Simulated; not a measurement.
**Zn: one candidate structure**

Aim: relax Zn from this start, Bi type (C2/m, No. 12), and see where it ends.

Program: an electronic-structure code. Level of theory: DFT PBE, scalar-relativistic, plane waves, PAW. These are calculated values, not measurements.

9 further runs of the same task are left out: 9 set aside as unsound or not needed.

## (1) The system as given

The structure is monoclinic, space group C2/m (No. 12). Conventional cell: a = 5.252 Å, b = 4.810 Å, c = 2.597 Å, α = 90.00°, β = 110.41°, γ = 90.00°. Zn (site symmetry m) is surrounded by 6 Zn at 2.48 to 2.61 Å.

Coordinates:

```
Zn
1.0
     2.62590   -2.40483    0.00000
     2.62590    2.40483    0.00000
    -0.90591    0.00000    2.43435
Zn
2
Direct
  0.25180 0.25180 0.14900
  0.74820 0.74820 0.85100
```

## (2) A first look at the start

input.yaml

```yaml
crystal:
  lattice:
    - [2.6259028494, -2.4048292008, 0.0]
    - [2.6259028494, 2.4048292008, 0.0]
    - [-0.9059076761, 0.0, 2.4343523871]
  atoms:
    - { symbol: Zn, position: [0.2518, 0.2518, 0.149] }
    - { symbol: Zn, position: [0.7482, 0.7482, 0.851] }
basis:
  ecutwfc: 420
kpoints:
  mp_grid: { grid: [6, 6, 8] }
hamiltonian:
  xc: pbe
scf:
  occupations: { method: gaussian, width: 0.1 }
  lower_state_search: "off"
output:
  forces: true
  stress: true
  eigenvalues: true
```

Standard output (excerpt; [...] marks lines left out):

```text
[...]
SCF converged after 6 iterations
Free energy (F): -6637.618012 eV
[...]
E sigma→0 (E₀):  -6637.615924 eV
Entropy (-TS):   -0.004176 eV (-2.088 meV/atom)
Fermi energy:    10.694086 eV
[...]
--- Forces (eV/Å), atoms counted from 1 ---
  atom   1  Zn     0.26513757     0.00000000     0.27739993
  atom   2  Zn    -0.26513757     0.00000000    -0.27739993
[...]
--- Stress (GPa, compression-positive) ---
        8.454626       0.000000       5.146604
        0.000000       7.907692       0.000000
        5.146604       0.000000       6.810113
  P = ⅓ Tr σ = 7.7241 GPa (77.241 kbar)
--- Band table (eV; the first three rows and the last of 89) ---
  k-point 0: bands = ["0.5638", "2.4543", "2.5407", "2.6931", "2.8578", "3.5203", "3.5771", "3.6691", "3.7143", "3.8616", "4.1107", "12.4632", "12.6578", "15.1011", "17.5472", "24.7486"]
[...]
```

Run time: 1.3 s. Hardware: 1 thread of an x86-64 CPU, shared host; peak memory 0.34 GiB.

The probe gives pressure 7.7 GPa, largest force 0.38 eV/Å, gap on this mesh none (metal). With stress or forces this large, a rough relaxation on a coarse mesh goes ahead of the careful one.

## (3) Rough relaxation on the coarse mesh

input.yaml, as its differences from that of step 2:

```diff
@@ -21 +21,6 @@
   eigenvalues: true
+relax:
+  adjacent_minimum: "off"
+  f_tol: 0.04
+  max_steps: 70
+  cell: { stress_tol: 0.4 }
```

Standard output:

```text
Warning: RAYON_NUM_THREADS=1 ignored (pool sized by the plan → 1); use --threads N
Engine: dft, x86_64-unknown-linux-gnu
Pseudopotentials: kind: paw
Pseudopotential: Zn, paw, valence charge 12, recommended cutoff 420 eV (normal), Zn.paw
Functional definition: PBE
  parameter kappa = 0.804
  parameter beta = 0.06672455060314922
  exchange = pbe_x(kappa = kappa, mu = beta*pi^2/3)
  correlation = pbe_c(beta = beta)
Crystal: 2 atoms, lattice volume = 30.745 Å³
Basis set: ecut = 420 eV, 595 PW (Γ), exchange–correlation on 48×48×36 points (8 copies of the dense FFT grid, shifted against one another)
Bands: 16, of which v1, the nominal top of the filled ones, is band 12 counted from 1 (11 counted from 0)
Symmetry: 4 space group operations
Space group: C2/m (ITA 12), of the structure as read, at distance tolerance 3.1e-5 Å
k-points: 89 of 288
Non-local potential: Zn, projectors of the file, l = 0: 2, l = 1: 2, l = 2: 3, l = 3: 1
PAW form: soft (Blöchl's): semilocal exchange-correlation on the pseudo side does not see the compensation charge
PAW one-centre angular grid: Zn, 590 points (default); XC on 64 Gauss nodes
Initial density: superposition of atomic densities (neutral atoms: chi_scale 0, normalization atom), corrected by the library's trained network
Initial wavefunctions: pseudopotential atomic-orbital guess
Functional: x = pbe(κ = 0.804, μ = 0.2195149727645171), c = pbe(β = 0.06672455060314922)
SCF iter   1: F=—  HF=-6637.617868 eV  |F-HF|=—  |Δ(HF+E_count)|=         —  Δρ=1.77e-3  dr2=6.54e-4  ethr=1.77e-3  ⟨swp⟩=5.2  Hψ=7033  notcnv=0
preconditioner: auto → none  [insulator: Δε(μ)=0.178 eV  Ē_g=12.877 eV  σ=0.100 eV  W_gap=0.55  n_scr=10 (ndim 8)  ℏωp=32.8 eV  f_vac=0.000  D(μ)=0.84/eV (n_scr^D=4)  ε∞_Penn≈7.5]
SCF iter   2: F=—  HF=-6637.618079 eV  |F-HF|=—  |Δ(HF+E_count)|=   2.10e-4  Δρ=1.09e-3  dr2=1.55e-4  ethr=2.72e-6  ⟨swp⟩=2.0  Hψ=3203  notcnv=0
SCF iter   3: F=—  HF=-6637.617994 eV  |F-HF|=—  |Δ(HF+E_count)|=   8.44e-5  Δρ=3.45e-4  dr2=1.82e-5  ethr=6.46e-7  ⟨swp⟩=2.0  Hψ=2409  notcnv=0
SCF iter   4: F=—  HF=-6637.618011 eV  |F-HF|=—  |Δ(HF+E_count)|=   1.72e-5  Δρ=6.14e-5  dr2=5.49e-7  ethr=7.56e-8  ⟨swp⟩=2.8  Hψ=2477  notcnv=0
iter 5 did not close the SCF: its close was put off for the readings that it lacked (scf_convergence_deferred on its scf_iter line)
SCF iter   5: F=-6637.618012 eV  HF=-6637.618012 eV  |F-HF|=7.81e-8  |Δ(HF+E_count)|=   5.21e-7  Δρ=2.05e-5  dr2=7.25e-8  ethr=2.29e-9  ⟨swp⟩=2.0  Hψ=2480  notcnv=0
SCF iter   6: F=-6637.618012 eV  HF=-6637.618012 eV  |F-HF|=1.87e-8  |Δ(HF+E_count)|=   1.33e-8  Δρ=8.93e-6  dr2=1.29e-8  ethr=3.02e-10  ⟨swp⟩=2.6  Hψ=5526  notcnv=0
SCF 1 converged in 6 iterations: F = -6637.618012 eV  dr2 = 1.29e-8
relax step   1: F+E_penalty+E_count = -6637.61801189 eV  Δ(F+E_penalty+E_count) = +0.000e0 eV  max|allowed force component| = 2.774e-1 eV/Å  Δτ_max = 0.0000 Å  P = +7.724 GPa  Ω = 30.745 Å³  (6 SCF iters, dr2 threshold 1.00e-7 eV, accepted)
Crystal: 2 atoms, lattice volume = 32.377 Å³
Basis set: ecut = 420 eV, 635 PW (Γ), exchange–correlation on 48×48×36 points (8 copies of the dense FFT grid, shifted against one another)
Initial density: handed on by an earlier stage of this run
Initial wavefunctions: those handed on with the density
iter 1 solved again at ethr=2.87e-5 eV; its pass at ethr=3.10e-3 eV (dr2=6.89e-3 eV) is discarded
SCF iter   1: F=—  HF=-6637.730035 eV  |F-HF|=—  |Δ(HF+E_count)|=         —  Δρ=5.77e-3  dr2=7.22e-3  ethr=2.87e-5  ⟨swp⟩=1.4  Hψ=11166  notcnv=0
preconditioner: auto → Kerker (q_TF=auto, 2.595 Å⁻¹)  [metal: Δε(μ)=0.043 eV  Ē_g=12.564 eV  σ=0.100 eV  W_gap=0.23  n_scr=10 (ndim 8)  ℏωp=32.0 eV  f_vac=0.000  D(μ)=0.85/eV (n_scr^D=4)]
SCF iter   2: F=—  HF=-6637.728442 eV  |F-HF|=—  |Δ(HF+E_count)|=   1.59e-3  Δρ=1.72e-3  dr2=9.00e-4  ethr=2.87e-5  ⟨swp⟩=2.0  Hψ=2321  notcnv=0
SCF iter   3: F=—  HF=-6637.727994 eV  |F-HF|=—  |Δ(HF+E_count)|=   4.48e-4  Δρ=1.50e-3  dr2=6.48e-4  ethr=3.75e-6  ⟨swp⟩=2.0  Hψ=2367  notcnv=0
SCF iter   4: F=—  HF=-6637.727813 eV  |F-HF|=—  |Δ(HF+E_count)|=   1.80e-4  Δρ=4.10e-4  dr2=2.62e-5  ethr=2.70e-6  ⟨swp⟩=2.9  Hψ=2640  notcnv=0
SCF iter   5: F=—  HF=-6637.727842 eV  |F-HF|=—  |Δ(HF+E_count)|=   2.87e-5  Δρ=6.68e-5  dr2=1.46e-6  ethr=1.09e-7  ⟨swp⟩=2.0  Hψ=2347  notcnv=0
SCF iter   6: F=-6637.727842 eV  HF=-6637.727842 eV  |F-HF|=2.34e-8  |Δ(HF+E_count)|=   9.69e-8  Δρ=1.48e-5  dr2=5.13e-8  ethr=8.33e-10  ⟨swp⟩=7.1  Hψ=9143  notcnv=0
SCF 2 converged in 6 iterations: F = -6637.727842 eV  dr2 = 5.13e-8
relax step   2: F+E_penalty+E_count = -6637.72784229 eV  Δ(F+E_penalty+E_count) = -1.098e-1 eV  max|allowed force component| = 2.604e-1 eV/Å  Δτ_max = 0.0278 Å  P = +2.775 GPa  Ω = 32.377 Å³  energy of the carried Pulay correction = -1.121e-3 eV  (6 SCF iters, dr2 threshold 2.00e-7 eV, accepted)
Crystal: 2 atoms, lattice volume = 33.282 Å³
Basis set: ecut = 420 eV, 643 PW (Γ), exchange–correlation on 48×48×36 points (8 copies of the dense FFT grid, shifted against one another)
iter 1 solved again at ethr=4.94e-5 eV; its pass at ethr=3.10e-3 eV (dr2=1.19e-2 eV) is discarded
SCF iter   1: F=—  HF=-6637.837737 eV  |F-HF|=—  |Δ(HF+E_count)|=         —  Δρ=6.28e-3  dr2=1.19e-2  ethr=4.94e-5  ⟨swp⟩=2.3  Hψ=12578  notcnv=0
preconditioner: auto → Kerker (q_TF=auto, 2.584 Å⁻¹)  [metal: Δε(μ)=0.042 eV  Ē_g=12.384 eV  σ=0.100 eV  W_gap=0.23  n_scr=10 (ndim 8)  ℏωp=31.5 eV  f_vac=0.000  D(μ)=0.74/eV (n_scr^D=4)]
SCF iter   2: F=—  HF=-6637.836029 eV  |F-HF|=—  |Δ(HF+E_count)|=   1.71e-3  Δρ=3.78e-3  dr2=4.70e-3  ethr=4.94e-5  ⟨swp⟩=1.0  Hψ=1425  notcnv=0
SCF iter   3: F=—  HF=-6637.835650 eV  |F-HF|=—  |Δ(HF+E_count)|=   3.79e-4  Δρ=1.92e-3  dr2=7.44e-4  ethr=1.96e-5  ⟨swp⟩=2.0  Hψ=2447  notcnv=0
SCF iter   4: F=—  HF=-6637.835116 eV  |F-HF|=—  |Δ(HF+E_count)|=   5.34e-4  Δρ=5.84e-4  dr2=6.52e-5  ethr=3.10e-6  ⟨swp⟩=2.9  Hψ=3154  notcnv=0
SCF iter   5: F=—  HF=-6637.835139 eV  |F-HF|=—  |Δ(HF+E_count)|=   2.23e-5  Δρ=1.83e-4  dr2=1.00e-5  ethr=2.72e-7  ⟨swp⟩=2.7  Hψ=2501  notcnv=0
SCF iter   6: F=—  HF=-6637.835136 eV  |F-HF|=—  |Δ(HF+E_count)|=   2.27e-6  Δρ=3.99e-5  dr2=5.10e-7  ethr=4.17e-8  ⟨swp⟩=2.0  Hψ=2464  notcnv=0
SCF iter   7: F=-6637.835137 eV  HF=-6637.835137 eV  |F-HF|=2.00e-8  |Δ(HF+E_count)|=   2.13e-7  Δρ=1.36e-5  dr2=7.21e-8  ethr=8.33e-10  ⟨swp⟩=7.1  Hψ=9180  notcnv=0
SCF 3 converged in 7 iterations: F = -6637.835137 eV  dr2 = 7.21e-8
relax step   3: F+E_penalty+E_count = -6637.83513662 eV  Δ(F+E_penalty+E_count) = -1.073e-1 eV  max|allowed force component| = 1.323e-1 eV/Å  Δτ_max = 0.0926 Å  P = -0.365 GPa  Ω = 33.282 Å³  energy of the carried Pulay correction = -1.718e-3 eV  (7 SCF iters, dr2 threshold 2.00e-7 eV, accepted)
[... from here on, the SCF cycles and remarks between the steps are left out ...]
relax step   4: F+E_penalty+E_count = -6637.90202322 eV  Δ(F+E_penalty+E_count) = -6.689e-2 eV  max|allowed force component| = 9.811e-2 eV/Å  Δτ_max = 0.0876 Å  P = -1.472 GPa  Ω = 33.135 Å³  energy of the carried Pulay correction = -1.622e-3 eV  (7 SCF iters, dr2 threshold 2.00e-7 eV, accepted)
relax step   5: F+E_penalty+E_count = -6637.96047997 eV  Δ(F+E_penalty+E_count) = -5.846e-2 eV  max|allowed force component| = 4.933e-2 eV/Å  Δτ_max = 0.0747 Å  P = -0.249 GPa  Ω = 31.850 Å³  energy of the carried Pulay correction = -7.656e-4 eV  (7 SCF iters, dr2 threshold 2.00e-7 eV, accepted)
relax step   6: F+E_penalty+E_count = -6637.96377139 eV  Δ(F+E_penalty+E_count) = -3.291e-3 eV  max|allowed force component| = 1.617e-2 eV/Å  Δτ_max = 0.0252 Å  P = +0.270 GPa  Ω = 30.900 Å³  energy of the carried Pulay correction = -1.091e-4 eV  (6 SCF iters, dr2 threshold 2.00e-7 eV, accepted)
relax step   7: F+E_penalty+E_count = -6637.97006475 eV  Δ(F+E_penalty+E_count) = -6.293e-3 eV  max|allowed force component| = 3.327e-2 eV/Å  Δτ_max = 0.0148 Å  P = -0.210 GPa  Ω = 31.445 Å³  energy of the carried Pulay correction = -4.884e-4 eV  (5 SCF iters, dr2 threshold 2.00e-7 eV, accepted)
relax step   8: F+E_penalty+E_count = -6637.97133816 eV  Δ(F+E_penalty+E_count) = -1.273e-3 eV  max|allowed force component| = 2.656e-3 eV/Å  Δτ_max = 0.0160 Å  P = -0.263 GPa  Ω = 31.549 Å³  energy of the carried Pulay correction = -5.598e-4 eV  (5 SCF iters, dr2 threshold 2.00e-7 eV, accepted)
relax step   9: F+E_penalty+E_count = -6637.97738232 eV  Δ(F+E_penalty+E_count) = -6.044e-3 eV  max|allowed force component| = 7.171e-4 eV/Å  Δτ_max = 0.0012 Å  P = -0.207 GPa  Ω = 31.503 Å³  energy of the carried Pulay correction = -5.280e-4 eV  (6 SCF iters, dr2 threshold 2.00e-7 eV, accepted)
relax step  10: F+E_penalty+E_count = -6637.97783724 eV  Δ(F+E_penalty+E_count) = -4.549e-4 eV  max|allowed force component| = 2.348e-4 eV/Å  Δτ_max = 0.0002 Å  P = +0.024 GPa  Ω = 31.458 Å³  energy of the carried Pulay correction = -4.972e-4 eV  (5 SCF iters, dr2 threshold 2.00e-7 eV, accepted)
relax step  11: F+E_penalty+E_count = -6637.99100425 eV  Δ(F+E_penalty+E_count) = -1.317e-2 eV  max|allowed force component| = 2.302e-4 eV/Å  Δτ_max = 0.0000 Å  P = +0.729 GPa  Ω = 31.458 Å³  stress off target by 1.96e0 GPa  SCF on the basis re-selected at this cell (its energy is not comparable with the rows above)  (7 SCF iters)
relax step  12: F+E_penalty+E_count = -6637.99344417 eV  Δ(F+E_penalty+E_count) = -2.440e-3 eV  max|allowed force component| = 1.830e-4 eV/Å  Δτ_max = 0.0001 Å  P = +0.152 GPa  Ω = 31.679 Å³  energy of the carried Pulay correction = -1.607e-4 eV  (4 SCF iters, dr2 threshold 2.00e-7 eV, accepted)
relax step  13: F+E_penalty+E_count = -6637.99375121 eV  Δ(F+E_penalty+E_count) = -3.070e-4 eV  max|allowed force component| = 8.205e-5 eV/Å  Δτ_max = 0.0000 Å  P = +0.018 GPa  Ω = 31.760 Å³  energy of the carried Pulay correction = -2.175e-4 eV  (4 SCF iters, dr2 threshold 2.00e-7 eV, accepted)
iter 1 solved again at ethr=3.07e-7 eV; its pass at ethr=3.10e-3 eV (dr2=7.36e-5 eV) is discarded
SCF iter   1: F=—  HF=-6637.993737 eV  |F-HF|=—  |Δ(HF+E_count)|=         —  Δρ=3.82e-4  dr2=9.91e-7  ethr=3.07e-7  ⟨swp⟩=2.5  Hψ=10333  notcnv=0
preconditioner: auto → none  [insulator: Δε(μ)=0.279 eV  Ē_g=12.717 eV  σ=0.100 eV  W_gap=0.89  n_scr=10 (ndim 8)  ℏωp=32.3 eV  f_vac=0.000  D(μ)=0.19/eV (n_scr^D=0)  ε∞_Penn≈7.4]
SCF iter   2: F=—  HF=-6637.993913 eV  |F-HF|=—  |Δ(HF+E_count)|=   1.75e-4  Δρ=1.92e-4  dr2=3.09e-7  ethr=4.13e-9  ⟨swp⟩=2.3  Hψ=2384  notcnv=0
SCF iter   3: F=—  HF=-6637.993966 eV  |F-HF|=—  |Δ(HF+E_count)|=   5.31e-5  Δρ=4.01e-5  dr2=1.69e-7  ethr=1.29e-9  ⟨swp⟩=2.0  Hψ=2470  notcnv=0
SCF iter   4: F=-6637.993967 eV  HF=-6637.993967 eV  |F-HF|=1.71e-8  |Δ(HF+E_count)|=   8.96e-7  Δρ=3.50e-6  dr2=2.62e-10  ethr=5.33e-12  ⟨swp⟩=3.9  Hψ=6807  notcnv=0
SCF 14 converged in 4 iterations: F = -6637.993967 eV  dr2 = 2.62e-10
relax step  14: F+E_penalty+E_count = -6637.99396662 eV  Δ(F+E_penalty+E_count) = -2.154e-4 eV  max|allowed force component| = 8.206e-5 eV/Å  Δτ_max = 0.0000 Å  P = +0.015 GPa  Ω = 31.760 Å³  stress off target by 1.48e-1 GPa  SCF on the basis re-selected at this cell (its energy is not comparable with the rows above)  (4 SCF iters)
basis re-selected at this cell: Δ(F+E_penalty+E_count) = -2.154e-4 eV, ΔP = -0.004 GPa vs the last step (what re-selecting the basis moved, of the pressure what is left beyond the Pulay correction that the steps carried, after the strain that the cell walked since its last selection, with what the two solves' SCF thresholds leave and, on support functions, any second-order correction that the steps lacked; it is no measure of the basis error at this ecutwfc). This SCF's stress stands 1.48e-1 GPa from its target on what of the cell is left free (relax.cell.stress_tol is 4.00e-1 GPa) and its largest allowed force component is 8.21e-5 eV/Å (relax.f_tol is 4.00e-2 eV/Å): within both
SCF converged after 4 iterations
Free energy (F): -6637.993967 eV
Harris-Foulkes:  -6637.993967 eV  (|F-HF|=1.71e-8)
Internal energy: -6637.993018 eV  (E = F + TS)
E sigma→0 (E₀):  -6637.993493 eV
Entropy (-TS):   -0.000948 eV (-0.474 meV/atom)
Fermi energy:    10.135300 eV
--- Per-component energies (eV) ---
  E_band       = 83.867199
  E_kinetic    = 261.654158
  E_local      = -3148.293353  (includes V_loc(G=0)·N_el)
  E_nonlocal   = 1220.742205
  E_hartree    = 1318.708381
  E_xc         = -275.246035
  E_vxc        = -104.932662  (∫ρ·V_xc dr)
  E_paw        = -3649.140883  (= ΣΔE_a)
  E_vpaw       = -782.719808  (= ΣTr[D̂ρ^β])
  E_aug_tail   = -0.000734  (compensation charges beyond the density's cutoff)
  E_ewald      = -2366.416758
  E_smearing   = -0.000948  (= −TS)
  E_closure    = -0.000000  (closes the sum)
  Σ components = -6637.993967   (vs F -6637.993967, Δ=0.00e0)
--- Forces (eV/Å), atoms counted from 1 ---
  atom   1  Zn    -0.00005596    -0.00000000    -0.00008206
  atom   2  Zn     0.00005596     0.00000000     0.00008206
  max |Σ_I F_I| component: 0.00e0 eV/Å
--- Stress (GPa, compression-positive) ---
        0.109928      -0.000000      -0.034729
       -0.000000      -0.147655       0.000000
       -0.034729       0.000000       0.082034
  P = ⅓ Tr σ = 0.0148 GPa (0.148 kbar)
--- Band table (eV; the first three rows and the last of 89) ---
  k-point 0: bands = ["0.3220", "2.0029", "2.2667", "2.4666", "2.6203", "3.1345", "3.1423", "3.3424", "3.4889", "3.4946", "3.5287", "11.7175", "11.7576", "13.6565", "16.6363", "23.1572"]
  k-point 1: bands = ["0.7171", "2.1651", "2.3315", "2.5188", "2.7374", "3.0608", "3.0681", "3.3229", "3.3502", "3.3543", "3.5002", "12.2416", "12.2796", "13.8740", "16.9094", "19.3632"]
  k-point 2: bands = ["1.8130", "2.5052", "2.5571", "2.6625", "2.8867", "2.8928", "3.0501", "3.0511", "3.1219", "3.2594", "3.4140", "13.6988", "13.7323", "14.2278", "15.0926", "17.7489"]
  k-point 88: bands = ["2.5015", "2.5016", "2.5034", "2.5035", "2.8590", "2.8590", "3.1813", "3.1813", "3.5054", "3.5054", "11.7222", "11.7222", "13.2814", "13.2814", "13.9911", "13.9914"]
--- Relaxed structure (12 steps of the walk, 12 accepted, 2 SCFs on fresh bases) ---
  F+E_penalty+E_count = -6637.99396662 eV   max|allowed force component| = 8.206e-5 eV/Å   (the final SCF, on the basis selected at the relaxed cell)
  cell:  # Å, volume = 31.7598 Å³
    - [2.460691364599433, -2.5093789394655572, 0.4383374663909257]
    - [2.460691364599433, 2.5093789394655572, 0.4383374663909257]
    - [-0.4425492505577744, 0.0, 2.492889366493729]
  atoms:
    - { symbol: Zn, position: [0.25000369258830146, 0.25000369258830146, 0.25000969424739167] }
    - { symbol: Zn, position: [0.7499963074116985, 0.7499963074116985, 0.7499903057526086] }
```

Run time: 23 s. Hardware: 1 thread of an x86-64 CPU, shared host; peak memory 0.36 GiB.

The steps of the relaxation:

| step | E - E(step 1) (eV/cell) | largest force component (eV/Å) | pressure (GPa) | volume (Å³) |
| --- | --- | --- | --- | --- |
| 1 | 0.0000 | 0.2774 | 7.72 | 30.75 |
| 2 | -0.1098 | 0.2604 | 2.77 | 32.38 |
| 3 | -0.2171 | 0.1323 | -0.37 | 33.28 |
| 4 | -0.2840 | 0.0981 | -1.47 | 33.13 |
| 5 | -0.3425 | 0.0493 | -0.25 | 31.85 |
| 6 | -0.3458 | 0.0162 | 0.27 | 30.90 |
| 7 | -0.3521 | 0.0333 | -0.21 | 31.45 |
| 8 | -0.3533 | 0.0027 | -0.26 | 31.55 |
| 9 | -0.3594 | 0.0007 | -0.21 | 31.50 |
| 10 | -0.3598 | 0.0002 | 0.02 | 31.46 |
| 11 | -0.3730 | 0.0002 | 0.73 | 31.46 |
| 12 | -0.3754 | 0.0002 | 0.15 | 31.68 |
| 13 | -0.3757 | 0.0001 | 0.02 | 31.76 |
| 14 | -0.3760 | 0.0001 | 0.01 | 31.76 |

Step 1 is the start. Steps 11, 14 each repeat the geometry before them on a plane-wave basis chosen anew, so the energy can jump there without any move.

Lengths and angles in the start's conventional setting:

|  | before | after | change |
| --- | --- | --- | --- |
| a (Å) | 5.252 | 4.999 | -4.8 % |
| b (Å) | 4.810 | 5.019 | +4.3 % |
| c (Å) | 2.597 | 2.532 | -2.5 % |
| β (°) | 110.41 | 89.97 | -18.5 % |
| volume (Å³/atom) | 15.37 | 15.88 | +3.3 % |
| shortest distance (Å) | 2.483 | 2.532 | +2.0 % |
| space group (0.01 Å) | C2/m | I4/mmm | changed |

Forces and stress were held to the start's 4 operations: a distortion of lower symmetry was not tested.

(Part 1 of 2 ends here.)
